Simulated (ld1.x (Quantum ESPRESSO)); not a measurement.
# Copper: generating and testing a TM potential

Do these settings give a usable potential? It is generated, then checked for transferability, scattering, ghosts and hardness.

Program: ld1.x (Quantum ESPRESSO) 7.5. Reference atom: PBE, scalar-relativistic, spherical and spin-unpolarised. All values are calculated.

## 1. Settings

Typed settings, in words:

```
element                 : copper (Cu, Z = 29)
type                    : norm-conserving Troullier–Martins (Kleinman–Bylander form)
frozen core             : [Ar]
valence charge          : 11
reference configuration : 3d10 4s1 4p0
partial waves           : 4s (bound): rc 2.25 bohr; 4p (bound, empty): rc 4.05 bohr; 3d (bound): rc 1.00 bohr
local potential         : all-electron potential smoothed inside 1.05 bohr (lloc = -1)
core correction         : a·sin(br)/r model core inside 0.85 bohr
```

The nodes and maxima of the atom's own shells, from an earlier all-electron run, set the scale for the radii.

All-electron outer shells of the reference configuration (PBE, scalar-relativistic, ld1.x):

| shell | level (eV) | outermost node (bohr) | outermost maximum (bohr) |
| --- | --- | --- | --- |
| 3s | -114.70 | 0.29 | 0.61 |
| 3p | -72.14 | 0.26 | 0.62 |
| 3d | -5.04 | – | 0.60 |
| 4s | -4.61 | 0.89 | 2.27 |
| 4p | -0.70 | 0.97 | 3.65 |

## 2. Generation

Cu.in reads:

```
 &input
   title='Cu', zed=29., rel=1, dft='PBE', iswitch=3,
   config='[Ar] 3d10 4s1 4p0',
   nld=3, rlderiv=4.40, eminld=-2.0, emaxld=5.0, deld=0.02
 /
 &inputp
   pseudotype=2, tm=.true., lloc=-1, rcloc=1.05,
   nlcc=.true., rcore=0.85,
   file_pseudopw='Cu.UPF', file_wfcaegen='ae.wfc', file_wfcncgen='nc.wfc', file_beta='beta', file_chi='chi'
 /
3
4S  1  0   1.00   0.00  2.25  2.25  0.0
4P  2  1   0.00   0.00  4.05  4.05  0.0
3D  3  2  10.00   0.00  1.00  1.00  0.0
 &test
   configts(1)='3d10 4s1 4p0'
 /
```

Command:

```console
ld1.x < Cu.in > Cu.out
```

Output in Cu.out (without the banner and most projector matrices):

```text
     Program LD1 v.7.5
     --------------------------- All-electron run ----------------------------

     Cu
     scalar relativistic calculation

     atomic number is 29.00
     dft =PBE   lsd =0 sic =0 latt =0  beta=0.20 tr2=1.0E-14
     Exchange-correlation= PBE
                           (   1   4   3   4   0   0   0)
     mesh =1199 r(mesh) = 100.25372 a.u. xmin = -7.00 dx = 0.01250
     1 Ry =  13.60569312 eV, c = 137.03599908

     n l     nl                  e(Ry)          e(Ha)          e(eV)
     1 0     1S 1( 2.00)      -650.5489      -325.2745     -8851.1694
     2 0     2S 1( 2.00)       -78.0904       -39.0452     -1062.4738
     2 1     2P 1( 6.00)       -67.3965       -33.6983      -916.9763
     3 0     3S 1( 2.00)        -8.4305        -4.2153      -114.7030
     3 1     3P 1( 6.00)        -5.3024        -2.6512       -72.1430
     3 2     3D 1(10.00)        -0.3703        -0.1851        -5.0378
     4 0     4S 1( 1.00)        -0.3388        -0.1694        -4.6093
     4 1     4P 1( 0.00)        -0.0512        -0.0256        -0.6967

     final scf error:  5.3E-15 reached in  32 iterations

     Etot =   -3309.701531 Ry,   -1654.850765 Ha,  -45030.783357 eV

     Ekin =    3358.932341 Ry,    1679.466170 Ha,   45700.602648 eV
     Encl =   -7969.314771 Ry,   -3984.657386 Ha, -108428.051175 eV
     Eh   =    1435.751702 Ry,     717.875851 Ha,   19534.397054 eV
     Exc  =    -135.070802 Ry,     -67.535401 Ha,   -1837.731883 eV

     normalization and overlap integrals

     s(1S/1S) =  1.000000  <r> =   0.0521  <r2> =    0.0037  r(max) =   0.0341
     s(2S/2S) =  1.000000  <r> =   0.2352  <r2> =    0.0653  r(max) =   0.1960
     s(2P/2P) =  1.000000  <r> =   0.2064  <r2> =    0.0523  r(max) =   0.1585
     s(3S/3S) =  1.000000  <r> =   0.7119  <r2> =    0.5863  r(max) =   0.6112
     s(3P/3P) =  1.000000  <r> =   0.7494  <r2> =    0.6650  r(max) =   0.6189
     s(3D/3D) =  1.000000  <r> =   1.0474  <r2> =    1.5756  r(max) =   0.6036
     s(4S/4S) =  1.000000  <r> =   2.9362  <r2> =   10.2155  r(max) =   2.2710
     s(4P/4P) =  1.000000  <r> =   5.1791  <r2> =   33.4210  r(max) =   3.6517

     ------------------------ End of All-electron run ------------------------

     --------------------- Generating NC pseudopotential ---------------------

      Generating local potential from pseudized AE potential:
      Matching radius rcloc =   1.0500

      Local pseudo, rcloc= 1.059 Estimated cut-off energy=    22.33 Ry

      Computing core charge for nlcc:

       r > 0.86 : true rho core
       r < 0.86 : rho core = a sin(br)/r    a=  16.70  b=   2.91

      Integrated core pseudo-charge :   7.50

      Wfc   4S  rcut= 2.243  Using Troullier-Martins method

      Wfc   4P  rcut= 4.087  Using Troullier-Martins method

      Wfc   3D  rcut= 1.008  Using Troullier-Martins method

     ------------------- End of pseudopotential generation -------------------

     [... the all-electron block is printed once more ...]


     Computing logarithmic derivative in   4.37748
     Computing logarithmic derivative in   4.37748
     Computing the partial wave expansion
     R is outside the sphere for l=    0 j= 0.00
     R is outside the sphere for l=    1 j= 0.00
     R is outside the sphere for l=    2 j= 0.00

     ---------------------- Testing the pseudopotential ----------------------

     Cu
     scalar relativistic calculation

     atomic number is 29.00   valence charge is 11.00
     dft =PBE   lsd =0 sic =0 latt =0  beta=0.20 tr2=1.0E-14
     mesh =1199 r(mesh) = 100.25372 xmin = -7.00 dx = 0.01250

     n l     nl             e AE (Ry)        e PS (Ry)    De AE-PS (Ry)
     3 2     3D   1(10.00)       -0.37027       -0.37027        0.00000
     1 0     4S   1( 1.00)       -0.33878       -0.33878        0.00000
     2 1     4P   1( 0.00)       -0.05121       -0.05121        0.00000

     eps = 2.2E-15  iter =  7

     Etot =   -3309.701531 Ry,   -1654.850765 Ha,  -45030.783357 eV
     Etotps =  -114.387429 Ry,     -57.193715 Ha,   -1556.320258 eV

     Ekin =     162.206565 Ry,      81.103283 Ha,    2206.932751 eV
     Encl =    -281.383983 Ry,    -140.691992 Ha,   -3828.424125 eV
     Ehrt =      99.315460 Ry,      49.657730 Ha,    1351.255671 eV
     Ecxc =     -35.732506 Ry,     -17.866253 Ha,    -486.165516 eV
     (Ecc =     -13.569148 Ry,      -6.784574 Ha,    -184.617668 eV)
     Epseu=     -58.792965 Ry,     -29.396482 Ha,    -799.919039 eV

     ---------------------- End of pseudopotential test ----------------------
```

Wall time 1.1 s (1 thread of Neoverse-V2, shared host). This counts the later configuration tests of the new file too.

Partial waves on a coarse radial grid (AE all-electron, PS pseudo):

| r (bohr) | 4p AE | 4p PS | 4s AE | 4s PS |
| --- | --- | --- | --- | --- |
| 0.202 | 0.0413 | 0.0049 | 0.1256 | 0.0310 |
| 0.405 | -0.1007 | 0.0193 | -0.1887 | 0.0664 |
| 0.607 | -0.1238 | 0.0425 | -0.2345 | 0.1105 |
| 0.810 | -0.0659 | 0.0733 | -0.0769 | 0.1685 |
| 1.012 | 0.0153 | 0.1098 | 0.1216 | 0.2431 |
| 1.215 | 0.0955 | 0.1505 | 0.2958 | 0.3334 |
| 1.418 | 0.1665 | 0.1931 | 0.4280 | 0.4294 |
| 1.620 | 0.2263 | 0.2353 | 0.5193 | 0.5146 |
| 1.822 | 0.2759 | 0.2755 | 0.5772 | 0.5754 |
| 2.025 | 0.3167 | 0.3124 | 0.6089 | 0.6088 |
| 2.228 | 0.3497 | 0.3446 | 0.6204 | 0.6204 |
| 2.430 | 0.3757 | 0.3715 | 0.6167 | 0.6167 |
| 2.632 | 0.3959 | 0.3930 | 0.6022 | 0.6022 |
| 2.835 | 0.4111 | 0.4095 | 0.5798 | 0.5798 |
| 3.037 | 0.4219 | 0.4212 | 0.5524 | 0.5524 |
| 3.240 | 0.4291 | 0.4288 | 0.5215 | 0.5215 |
| 3.442 | 0.4331 | 0.4330 | 0.4890 | 0.4890 |
| 3.645 | 0.4345 | 0.4344 | 0.4556 | 0.4556 |
| 3.847 | 0.4336 | 0.4336 | 0.4227 | 0.4227 |
| 4.050 | 0.4308 | 0.4308 | 0.3904 | 0.3904 |
| 4.252 | 0.4264 | 0.4264 | 0.3594 | 0.3594 |
| 4.455 | 0.4207 | 0.4207 | 0.3298 | 0.3298 |
| 4.658 | 0.4139 | 0.4139 | 0.3018 | 0.3018 |
| 4.860 | 0.4062 | 0.4062 | 0.2757 | 0.2757 |
| 5.062 | 0.3977 | 0.3977 | 0.2514 | 0.2514 |
| 5.265 | 0.3885 | 0.3885 | 0.2287 | 0.2287 |

(Continued in part 2 of 2.)
